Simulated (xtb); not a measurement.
**CH3ClS2Si (SMILES Cl[SiH]1SCS1) at GFN2-xTB**

We compute a geometry optimisation of CH3ClS2Si. 

The results are computed with xtb 6.7.1.

7 further runs of the same task are left out: 7 set aside as unsound or not needed.

### 1 The molecule

CH3ClS2Si: 8 atoms, total charge 0, spin state singlet. As SMILES, `Cl[SiH]1SCS1`. Geometry: relaxed at GFN2-xTB. The run starts from this shape.

Bond lengths: Cl1–Si2 1.997 Å, Si2–S3 2.152 Å, S3–C4 1.827 Å, Si2–S5 2.152 Å, C4–S5 1.827 Å, Si2–H6 1.449 Å, C4–H7 1.087 Å, C4–H8 1.087 Å. Some angles: Cl1–Si2–S3 116.4°, Cl1–Si2–S5 116.3°, S3–Si2–S5 85.1°, Si2–S3–C4 84.6°, S3–C4–S5 105.6°, Si2–S5–C4 84.6°, Cl1–Si2–H6 113.1°, S3–Si2–H6 111.5°, S5–Si2–H6 111.4°, S3–C4–H7 110.2°.

### 2 A geometry optimisation at GFN2-xTB

Contents of coord:

```
$coord
     -3.596356685037      1.824341600714      3.947732360649  cl
     -0.349656024840      1.293479737784      2.099485724459  si
     -0.410221747134      2.007645034802     -1.904220324002  s
      0.510358334478     -1.308332985123     -2.176813317479  c
      0.522584862504     -2.537599829192      1.048816896429  s
      1.786641564527      2.509442909936      3.305773498853  h
      2.388368157131     -1.456581999600     -2.996746585693  h
     -0.851699564369     -2.332394469319     -3.324028253217  h
$end
```

The run is started by

```bash
$ xtb coord --chrg 0 -o vtight | tee out.txt
```

The log of the run:

```text
* xtb version 6.7.1
   ID    Z sym.   atoms
    1   17 cl     1
    2   14 si     2
    3   16 s      3, 5
    4    6 c      4
    5    1 h      6-8

           -------------------------------------------------
          |                Calculation Setup                |
           -------------------------------------------------

          program call               : xtb coord --chrg 0 -o vtight
          coordinate file            : coord
          omp threads                :                     1

           -------------------------------------------------
          |                 G F N 2 - x T B                 |
           -------------------------------------------------

      * Hamiltonian:
        H0-scaling (s, p, d)           1.850000    2.230000    2.230000
        zeta-weighting                 0.500000
      * Dispersion:
        s8                             2.700000
        a1                             0.520000
        a2                             5.000000
        s9                             5.000000
      * Repulsion:
        kExp                           1.500000    1.000000
        rExp                           1.000000
      * Coulomb:
        alpha                          2.000000
        third order                    shell-resolved
        anisotropic                    true
        a3                             3.000000
        a5                             4.000000
        cn-shift                       1.200000
        cn-exp                         4.000000
        max-rad                        5.000000

          ...................................................
          :                      SETUP                      :
          :.................................................:
          :  # basis functions                  47          :
          :  # atomic orbitals                  43          :
          :  # shells                           17          :
          :  # electrons                        30          :
          :  max. iterations                   250          :
          :  Hamiltonian                  GFN2-xTB          :
          :  restarted?                      false          :
          :  GBSA solvation                  false          :
          :  PC potential                    false          :
          :  electronic temp.          300.0000000     K    :
          :  accuracy                    1.0000000          :
          :  -> integral cutoff          0.2500000E+02      :
          :  -> integral neglect         0.1000000E-07      :
          :  -> SCF convergence          0.1000000E-05 Eh   :
          :  -> wf. convergence          0.1000000E-03 e    :
          :  Broyden damping             0.4000000          :
          :  net charge                          0          :
          :  unpaired electrons                  0          :
          ...................................................

 iter      E             dE          RMSdq      gap      omega  full diag
   1    -16.4196212 -0.164196E+02  0.102E+01    4.24       0.0  T
   2    -16.5321014 -0.112480E+00  0.515E+00    3.49       1.0  T
   3    -16.5379281 -0.582675E-02  0.455E+00    3.67       1.0  T
[... 11 lines of this table left out ...]
  15    -16.5969340 -0.566850E-09  0.264E-04    3.45     133.9  T

   *** convergence criteria satisfied after 15 iterations ***

         #    Occupation            Energy/Eh            Energy/eV
      -------------------------------------------------------------
         1        2.0000           -1.0862538             -29.5585
       ...           ...                  ...                  ...
         9        2.0000           -0.4973377             -13.5332
        10        2.0000           -0.4746293             -12.9153
        11        2.0000           -0.4723077             -12.8521
[... 8 lines of this table left out ...]
        20                         -0.1703950              -4.6367
       ...                                ...                  ...
        43                          0.8090321              22.0149
      -------------------------------------------------------------
                  HL-Gap            0.1267636 Eh            3.4494 eV
             Fermi-level           -0.3288562 Eh           -8.9486 eV

 SCC (total)                   0 d,  0 h,  0 min,  0.027 sec
 SCC setup                      ...        0 min,  0.000 sec (  0.643%)
 Dispersion                     ...        0 min,  0.000 sec (  0.273%)
 classical contributions        ...        0 min,  0.000 sec (  0.105%)
 integral evaluation            ...        0 min,  0.004 sec ( 14.041%)
 iterations                     ...        0 min,  0.015 sec ( 55.451%)
 molecular gradient             ...        0 min,  0.008 sec ( 28.610%)
 printout                       ...        0 min,  0.000 sec (  0.758%)

[... 3 lines left out ...]
         :: total energy             -16.514798793789 Eh    ::
[... 39 lines left out ...]
          :   energy convergence         0.1000000E-06 Eh   :
          :   grad. convergence          0.2000000E-03 Eh/α :
[... 26 lines left out ...]
 * total energy  :   -16.5147988 Eh     change       -0.2352287E-09 Eh
[... 16 lines left out ...]
 * total energy  :   -16.5147983 Eh     change        0.4988321E-06 Eh
[... 18 lines left out ...]
 * total energy  :   -16.5147996 Eh     change       -0.1313100E-05 Eh
[... 17 lines left out ...]
 * total energy  :   -16.5147996 Eh     change        0.4040416E-08 Eh
[... 15 lines left out ...]
 * total energy  :   -16.5147997 Eh     change       -0.8228168E-07 Eh
[... 4 lines left out ...]
   *** GEOMETRY OPTIMIZATION CONVERGED AFTER 5 ITERATIONS ***
[... 2 lines left out ...]
 total energy gain   :        -0.0000009 Eh       -0.0006 kcal/mol
[... 15 lines left out ...]
 final structure:
[... 33 lines left out ...]
          |                Final Singlepoint                |
[... 18 lines left out ...]
          :  -> SCF convergence          0.1000000E-05 Eh   :
          :  -> wf. convergence          0.1000000E-03 e    :
[... 10 lines left out ...]
   *** convergence criteria satisfied after 3 iterations ***
[... 16 lines left out ...]
 SCC (total)                   0 d,  0 h,  0 min,  0.015 sec
 SCC setup                      ...        0 min,  0.000 sec (  2.031%)
 Dispersion                     ...        0 min,  0.000 sec (  0.291%)
 classical contributions        ...        0 min,  0.000 sec (  0.134%)
 integral evaluation            ...        0 min,  0.004 sec ( 24.021%)
 iterations                     ...        0 min,  0.004 sec ( 22.970%)
 molecular gradient             ...        0 min,  0.007 sec ( 48.516%)
 printout                       ...        0 min,  0.000 sec (  1.807%)

         :::::::::::::::::::::::::::::::::::::::::::::::::::::
         ::                     SUMMARY                     ::
         :::::::::::::::::::::::::::::::::::::::::::::::::::::
         :: total energy             -16.514799687364 Eh    ::
         :: gradient norm              0.000033456928 Eh/a0 ::
         :: HOMO-LUMO gap              3.449259575833 eV    ::
         ::.................................................::
         :: SCC energy               -16.596923103622 Eh    ::
         :: -> isotropic ES            0.029304399845 Eh    ::
         :: -> anisotropic ES          0.000719427225 Eh    ::
         :: -> anisotropic XC          0.002937096172 Eh    ::
         :: -> dispersion             -0.008062421451 Eh    ::
         :: repulsion energy           0.082123416258 Eh    ::
         :: add. restraining           0.000000000000 Eh    ::
         :: total charge               0.000000000000 e     ::
         :::::::::::::::::::::::::::::::::::::::::::::::::::::

           -------------------------------------------------
          |                Property Printout                |
           -------------------------------------------------

    * Orbital Energies and Occupations

         #    Occupation            Energy/Eh            Energy/eV
      -------------------------------------------------------------
         1        2.0000           -1.0862235             -29.5576
       ...           ...                  ...                  ...
         3        2.0000           -0.7315647             -19.9069
         4        2.0000           -0.6750108             -18.3680
         5        2.0000           -0.6173967             -16.8002
[... 20 lines of this table left out ...]
        26                         -0.0181994              -0.4952
       ...                                ...                  ...
        43                          0.8071548              21.9638
      -------------------------------------------------------------
                  HL-Gap            0.1267580 Eh            3.4493 eV
             Fermi-level           -0.3288834 Eh           -8.9494 eV

     #   Z          covCN         q      C6AA      α(0)
     1  17 cl       0.805    -0.147   103.644    15.574
     2  14 si       3.556     0.554    97.579    19.020
     3  16 s        2.068    -0.280   153.135    20.828
[... 4 lines of this table left out ...]
     8   1 h        0.925     0.063     2.164     2.300

 Mol. C6AA /au·bohr⁶  :       2893.907345
 Mol. C8AA /au·bohr⁸  :     130679.128689
 Mol. α(0) /au        :         90.001558

Wiberg/Mayer (AO) data.
largest (>0.10) Wiberg bond orders for each atom

 ---------------------------------------------------------------------------
     #   Z sym  total        # sym  WBO       # sym  WBO       # sym  WBO
 ---------------------------------------------------------------------------
     1  17 cl   1.344 --     2 si   1.176
     2  14 si   3.954 --     1 cl   1.176     3 s    0.964     5 s    0.964
                             6 h    0.847
     3  16 s    2.165 --     4 c    1.013     2 si   0.964
     4   6 c    3.969 --     5 s    1.013     3 s    1.013     8 h    0.978
                             7 h    0.977
     5  16 s    2.165 --     4 c    1.013     2 si   0.964
     6   1 h    1.000 --     2 si   0.847
     7   1 h    0.996 --     4 c    0.977
     8   1 h    0.996 --     4 c    0.978
 ---------------------------------------------------------------------------

Topologies differ in total number of bonds
Writing topology from bond orders to xtbtopo.mol

molecular dipole:
                 x           y           z       tot (Debye)
 q only:        0.400       0.295       0.328
   full:        0.281       0.233       0.270       1.153
molecular quadrupole (traceless):
                xx          xy          yy          xz          yz          zz
 q only:       -0.662       1.769      -1.297       1.471       4.580       1.960
  q+dip:        2.835       3.033      -3.987       0.930       6.791       1.152
   full:       -0.027       1.726      -2.852       0.239       6.909       2.878

           -------------------------------------------------
          |                Geometry Summary                 |
           -------------------------------------------------

      molecular mass/u    :      142.7025693
   center of mass at/Å    :       -0.4606455       0.2483033       0.5279835
  moments of inertia/u·Å² :        0.1590340E+03   0.3287959E+03   0.4413960E+03
rotational constants/cm⁻¹ :        0.1060002E+00   0.5127081E-01   0.3819163E-01

 * 6 selected distances

     #   Z          #   Z                                           value/Å
     1  17 cl       2  14 si                                      1.9972804
     2  14 si       3  16 s                                       2.1520920 (max)
     2  14 si       5  16 s                                       2.1520914
     2  14 si       6   1 h                                       1.4497249
     4   6 c        7   1 h                                       1.0868446
     4   6 c        8   1 h                                       1.0868042 (min)

 * 4 distinct bonds (by element types)

   Z      Z             #   av. dist./Å        max./Å        min./Å
   1 H    6 C           2     1.0868244     1.0868446     1.0868042
   1 H   14 Si          1     1.4497249     1.4497249     1.4497249
  14 Si  16 S           2     2.1520917     2.1520920     2.1520914
  14 Si  17 Cl          1     1.9972804     1.9972804     1.9972804

optimized geometry written to: xtbopt.coord

           -------------------------------------------------
          | TOTAL ENERGY              -16.514799687364 Eh   |
          | GRADIENT NORM               0.000033456928 Eh/α |
          | HOMO-LUMO GAP               3.449259575833 eV   |
           -------------------------------------------------

------------------------------------------------------------------------
------------------------------------------------------------------------
 total:
 * wall-time:     0 d,  0 h,  0 min,  0.157 sec
 *  cpu-time:     0 d,  0 h,  0 min,  0.156 sec
 * ratio c/w:     0.994 speedup
 SCF:
 * wall-time:     0 d,  0 h,  0 min,  0.027 sec
 *  cpu-time:     0 d,  0 h,  0 min,  0.027 sec
 * ratio c/w:     0.985 speedup
 ANC optimizer:
 * wall-time:     0 d,  0 h,  0 min,  0.104 sec
 *  cpu-time:     0 d,  0 h,  0 min,  0.104 sec
 * ratio c/w:     1.000 speedup
```

Standard error:

```text
normal termination of xtb
```

Run time: 0.21 s. Hardware: 1 thread of Intel Xeon at 2.50GHz (Skylake/Cascade Lake), shared host.

Steps, from the record of the run:

```csv
step,energy from the first frame kept (eV)
0,0.0000
1,0.0000
2,0.0000
3,0.0000
4,0.0000
```

After the run. Bond lengths: Cl1–Si2 1.997 Å, Si2–S3 2.152 Å, S3–C4 1.827 Å, Si2–S5 2.152 Å, C4–S5 1.827 Å, Si2–H6 1.450 Å, C4–H7 1.087 Å, C4–H8 1.087 Å. Some angles: Cl1–Si2–S3 116.4°, Cl1–Si2–S5 116.4°, S3–Si2–S5 85.1°, Si2–S3–C4 84.6°, S3–C4–S5 105.6°, Si2–S5–C4 84.6°, Cl1–Si2–H6 113.2°, S3–Si2–H6 111.4°, S5–Si2–H6 111.4°, S3–C4–H7 110.1°.

### 3 What came out

Level: GFN2-xTB.

| quantity | value |
| --- | --- |
| total energy at the end | -16.51480 Eh |
| dipole moment | 1.15 D |
| HOMO energy | -10.67 eV |
| LUMO energy | -7.22 eV |
| HOMO–LUMO gap | 3.45 eV |
| dispersion energy | -21.17 kJ/mol |
| mean polarisability (D4 model) | 90.0 bohr³ |

At the final geometry: Bond lengths: Cl1–Si2 1.997 Å, Si2–S3 2.152 Å, S3–C4 1.827 Å, Si2–S5 2.152 Å, C4–S5 1.827 Å, Si2–H6 1.450 Å, C4–H7 1.087 Å, C4–H8 1.087 Å. Some angles: Cl1–Si2–S3 116.4°, Cl1–Si2–S5 116.4°, S3–Si2–S5 85.1°, Si2–S3–C4 84.6°, S3–C4–S5 105.6°, Si2–S5–C4 84.6°, Cl1–Si2–H6 113.2°, S3–Si2–H6 111.4°, S5–Si2–H6 111.4°, S3–C4–H7 110.1°. The optimisation took 5 steps and changed the energy by -0.000 eV.
